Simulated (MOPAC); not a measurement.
# PM3 run of InSi2H6O2F (SMILES [F][In]([O][SiH3])[O][SiH3])

What is the vertical ionisation energy of InSi2H6O2F at PM3? 

The results are computed with MOPAC 23.2.5.

7 further runs of the same task are left out: 1 that didn't finish, 6 set aside as unsound or not needed.

## (1) The molecule

InSi2H6O2F has 12 atoms, charge 0, and is taken as a singlet. SMILES: `[F][In]([O][SiH3])[O][SiH3]`. The shape was relaxed beforehand at PM3. This is one conformer, not always the lowest.

Bond lengths: F1–In2 1.939 Å, In2–O3 2.004 Å, O3–Si4 1.690 Å, In2–O5 2.019 Å, O5–Si6 1.694 Å, Si4–H7 1.503 Å, Si4–H8 1.514 Å, Si4–H9 1.502 Å, Si6–H10 1.502 Å, Si6–H11 1.502 Å, Si6–H12 1.524 Å. Some angles: F1–In2–O3 116.2°, F1–In2–O5 114.2°, O3–In2–O5 128.3°, In2–O3–Si4 105.5°, In2–O5–Si6 102.6°, O3–Si4–H7 109.9°, O3–Si4–H8 112.1°, O3–Si4–H9 112.0°, O5–Si6–H10 111.4°, O5–Si6–H11 111.5°.

## (2) The harmonic vibrations at PM3

File job.mop:

```
PM3 THERMO CHARGE=0 FORCE AUX(PRECISION=6) THREADS=1
PM3 frequencies

F -2.321635 1 0.405858 1 -0.228406 1
In -0.435296 1 0.450801 1 0.218512 1
O 0.129616 1 -0.660357 1 1.788189 1
Si -0.256156 1 -2.254111 1 1.377285 1
O 0.602796 1 1.903344 1 -0.723866 1
Si 1.255053 1 1.087322 1 -2.057388 1
H 0.944109 1 -3.137171 1 1.574717 1
H -0.662470 1 -2.385778 1 -0.075154 1
H -1.370408 1 -2.800074 1 2.224118 1
H 2.756548 1 1.107475 1 -2.030260 1
H 0.798666 1 1.695657 1 -3.352244 1
H 0.834656 1 -0.377653 1 -2.082830 1
```

The run is started by

```console
mopac job.mop
```

job.out:

```text
MOPAC v23.2.5
PM3 CALCULATION RESULTS
[...]
           Empirical Formula: H6 O2 F In Si2  =    12 atoms
      MOLECULAR POINT GROUP   :   C1
[...]
 DIPOLE           X         Y         Z       TOTAL
 POINT-CHG.     1.744    -0.141     2.797     3.299
 HYBRID        -0.252     0.111     0.309     0.414
 SUM            1.491    -0.030     3.106     3.445
          GRADIENT NORM =   0.08366
[...]
         ENERGY IS NOT MEANINGFULL. ZERO POINT ENERGY PRINTED
[...]
 FREQUENCY            -7.78         O  3 -- Si 4         +16.4% (-99.9%)      0.0%
[...]
 FREQUENCY            27.40         In 2 -- Si 6         +13.8% (977.6%)      0.7%
[...]
 FREQUENCY          1942.86         Si 6 -- H 12         +33.2% ( 58.1%)     99.3%
[...]
 FREQUENCY          1945.02         Si 4 -- H  8         +44.1% ( 67.1%)     99.6%
[...]
 FREQUENCY          1965.71         Si 6 -- H 12         +50.5% ( 70.2%)     98.2%
[...]
 FREQUENCY          1966.09         Si 4 -- H  8         +41.8% ( 63.8%)     97.8%
[...]
   TEMP. (K)   PARTITION FUNCTION   H.O.F.    ENTHALPY  HEAT CAPACITY ENTROPY
                                   KCAL/MOL   CAL/MOLE    CAL/K/MOL  CAL/K/MOL
 298.00  VIB.     0.5805D+05                  4862.9687    27.7417    38.1166
         ROT.     0.6999D+06                   888.2803     2.9808    29.7261
         INT.     0.4063D+11                  5751.2490    30.7225    67.8427
         TRA.     0.3329D+28                  1480.4672     4.9680    42.1730
         TOT.                     -143.703    7231.7162    35.6905   110.0156
 200.00  VIB.     0.3304D+04                  2495.7439    20.4709    28.5808
         ROT.     0.3848D+06                   596.1613     2.9808    28.5374
[...]
           FORCE CONSTANT IN CARTESIAN COORDINATES (Millidynes/A)
    ATOM   CHEMICAL       X               Y               Z
   NUMBER   SYMBOL  FORCE CONSTANT  FORCE CONSTANT  FORCE CONSTANT
      1       F        4.500272        0.127300        0.051761
      2      In        6.112742        7.477982        1.010081
      3       O        1.487550        4.250929        3.869248
      4      Si        3.678599        4.778913        5.704437
      5       O        1.055151        3.671862        4.576187
      6      Si        3.633011        4.545126        5.951757
      7       H        1.459609        0.495546        0.799140
      8       H        0.720061        1.029218        1.173814
      9       H        0.946046        1.433808        0.360878
     10       H        2.075080        0.316075        0.342830
[...]
 * JOB ENDED NORMALLY *
[...]
```

Wall time 0.32 s (1 thread of Arm Neoverse N1, shared host).

## (3) The doublet cation: the energy at PM3

File fh6ino2si2.mop:

```
DISP UHF 1SCF CHARGE=1 PM3 AUX(PRECISION=6) T=10M THREADS=1
FH6InO2Si2

F     -2.321635 1     0.405858 1    -0.228406 1
In    -0.435296 1     0.450801 1     0.218512 1
O      0.129616 1    -0.660357 1     1.788189 1
Si    -0.256156 1    -2.254111 1     1.377285 1
O      0.602796 1     1.903344 1    -0.723866 1
Si     1.255053 1     1.087322 1    -2.057388 1
H      0.944109 1    -3.137171 1     1.574717 1
H     -0.662470 1    -2.385778 1    -0.075154 1
H     -1.370408 1    -2.800074 1     2.224118 1
H      2.756548 1     1.107475 1    -2.030260 1
H      0.798666 1     1.695657 1    -3.352244 1
H      0.834656 1    -0.377653 1    -2.082830 1
```

The run is started by

```console
mopac fh6ino2si2.mop
```

fh6ino2si2.out, cut to the lines that bear on the results:

```text
MOPAC v23.2.5
PM3 CALCULATION RESULTS
[...]
           Empirical Formula: H6 O2 F In Si2  =    12 atoms
      MOLECULAR POINT GROUP   :   C1
[...]
     SCF FIELD WAS ACHIEVED
[...]
                              SUM =         72.55514 KCAL/MOL = FINAL HEAT OF FORMATION
          TOTAL ENERGY            =      -1310.50302 EV
          ELECTRONIC ENERGY       =      -3616.15757 EV
          CORE-CORE REPULSION     =       2305.65455 EV
          COSMO AREA              =        177.07 SQUARE ANGSTROMS
          COSMO VOLUME            =        181.72 CUBIC ANGSTROMS
          IONIZATION POTENTIAL    =         13.699189 EV
          ALPHA SOMO LUMO (EV)    =        -13.730 -6.930
          BETA  SOMO LUMO (EV)    =        -13.699 -8.336
          NO. OF ALPHA ELECTRONS  =         18
          NO. OF BETA  ELECTRONS  =         17
          MOLECULAR WEIGHT        =        228.0356         POINT GROUP:  C1
[...]
                             CARTESIAN COORDINATES
   1    F       -2.321635000     0.405858000    -0.228406000
[...]
              NET ATOMIC CHARGES AND DIPOLE CONTRIBUTIONS
  ATOM NO.   TYPE          CHARGE      No. of ELECS.   s-Pop       p-Pop
    1          F          -0.229546        7.2295     1.54289     5.68666
    2         In           0.605773        2.3942     0.96525     1.42898
    3          O          -0.220366        6.2204     1.78550     4.43486
    4         Si           0.985028        3.0150     0.85921     2.15576
    5          O          -0.344313        6.3443     1.79240     4.55191
    6         Si           0.808664        3.1913     0.87188     2.31945
    7          H          -0.068848        1.0688     1.06885
    8          H          -0.138724        1.1387     1.13872
    9          H          -0.016101        1.0161     1.01610
   10          H          -0.109708        1.1097     1.10971
   11          H          -0.095664        1.0957     1.09566
   12          H          -0.176195        1.1762     1.17619
 DIPOLE           X         Y         Z       TOTAL
 POINT-CHG.     2.605    -7.082     2.133     7.841
 HYBRID        -0.221    -0.635     0.840     1.076
 SUM            2.384    -7.717     2.973     8.606
[...]
                    (S**2)  =    0.796243
[...]
 * JOB ENDED NORMALLY *
[...]
```

Wall time 0.04 s (1 thread of Arm Neoverse N1, shared host).

## (4) What came out

At PM3:

| quantity | value |
| --- | --- |
| run 2, PM3: heat of formation | -143.7 kcal/mol |
| run 2, PM3: lowest harmonic wavenumber | 8i cm⁻¹ (imaginary) |
| run 2, PM3: highest harmonic wavenumber | 1966 cm⁻¹ |
| doublet cation: total energy | -48.16010 Eh |
| doublet cation: HOMO energy (over α and β) | -13.70 eV |
| doublet cation: LUMO energy (over α and β) | -8.34 eV |
| doublet cation: heat of formation | 72.6 kcal/mol |
| doublet cation: ⟨S²⟩ | 0.796 |
| vertical ionisation energy (to the doublet cation) | 9.378 eV |

**Reading.** The vertical ionisation energy comes to 9.38 eV (216 kcal/mol). 1 mode is imaginary (lowest 8i cm⁻¹); so small a value may be numerical noise or a very soft motion.
